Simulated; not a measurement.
# NiOs3O6: the cost of one run

Method: DFT PBE, scalar-relativistic, plane waves, PAW.

1 further run of the same task is left out (it didn't finish).

## (1) The system as given

The structure is orthorhombic, space group Cmmm (No. 65). The conventional cell has a = 7.150 Å, b = 9.898 Å, c = 3.163 Å, α = 90.00°, β = 90.00°, γ = 90.00°. Ni (site symmetry mmm) is surrounded by 8 O at 2.14 to 2.42 Å. Pt (site symmetry mmm) has 4 O at 1.96 Å as nearest neighbours. Around Pt (site symmetry 2/m) lie 6 O at 2.02 to 2.07 Å. Around O (site symmetry m2m) lie 2 Pt at 2.07 Å and 2 Ni at 2.14 Å. O (site symmetry m) is surrounded by 3 Pt at 1.96 to 2.02 Å and 1 Ni at 2.42 Å.

Structure file:

```xyz
10
Lattice="3.5751 -4.9489 0.0000 3.5751 4.9489 0.0000 0.0000 0.0000 3.1633" Properties=species:S:1:pos:R:3 pbc="T T T"
Ni    0.0000    0.0000    0.0000
Pt    3.5751    0.0000    0.0000
Pt    1.7876    2.4744    1.5817
Pt    1.7876   -2.4744    1.5817
O     3.5751   -3.5099    1.5817
O     3.5751    3.5099    1.5817
O     5.0838   -1.2558    0.0000
O     2.0664    1.2558    0.0000
O     2.0664   -1.2558    0.0000
O     5.0838    1.2558    0.0000
```

The structure comes from the Materials Project (structure only).

## (2) One element swapped, cell strained: Pt → Os, first probe

Against the listed cell: Os takes all sites of Pt, and lengths are scaled by 1.016 as a first guess of the size; strain xx, yy, zz, yz, xz, xy = -1.1, -1.1, -1.1, +0.0, +0.0, +0.0 %.

Contents of input.yaml:

```yaml
crystal:
  lattice:
    - [3.59035229, -4.9699742068, 0.0]
    - [3.59035229, 4.9699742068, 0.0]
    - [0.0, 0.0, 3.1768340681]
  atoms:
    - { symbol: Ni, position: [0.0, 0.0, 0.0], spin: 2.0 }
    - { symbol: Os, position: [0.5, 0.5, 0.0], spin: 1.0 }
    - { symbol: Os, position: [0.0, 0.5, 0.5], spin: 1.0 }
    - { symbol: Os, position: [0.5, 0.0, 0.5], spin: 1.0 }
    - { symbol: O, position: [0.85461156, 0.14538844, 0.5] }
    - { symbol: O, position: [0.14538844, 0.85461156, 0.5] }
    - { symbol: O, position: [0.83788091, 0.58412919, 0.0] }
    - { symbol: O, position: [0.16211909, 0.41587081, 0.0] }
    - { symbol: O, position: [0.41587081, 0.16211909, 0.0] }
    - { symbol: O, position: [0.58412919, 0.83788091, 0.0] }
basis:
  ecutwfc: 420
kpoints:
  mp_grid: { grid: [4, 4, 6] }
hamiltonian:
  xc: pbe
scf:
  occupations: { method: gaussian, width: 0.1 }
  lower_state_search: "off"
output:
  forces: true
  stress: true
  eigenvalues: true
  populations: true
magnetization:
  spin_polarized: true
```

Run with:

```console
dft run input.yaml --threads 2 --pin off --max-ram 3584MiB --backend cpu --events-out ev --progress --plain --runs-dir out
```

**Question.** How long does this run take on 2 threads of Intel Xeon Platinum 8375C at 2.90GHz (Ice Lake), shared host, and how much memory does it need?

About 19 s, with a peak of 0.66 GiB.
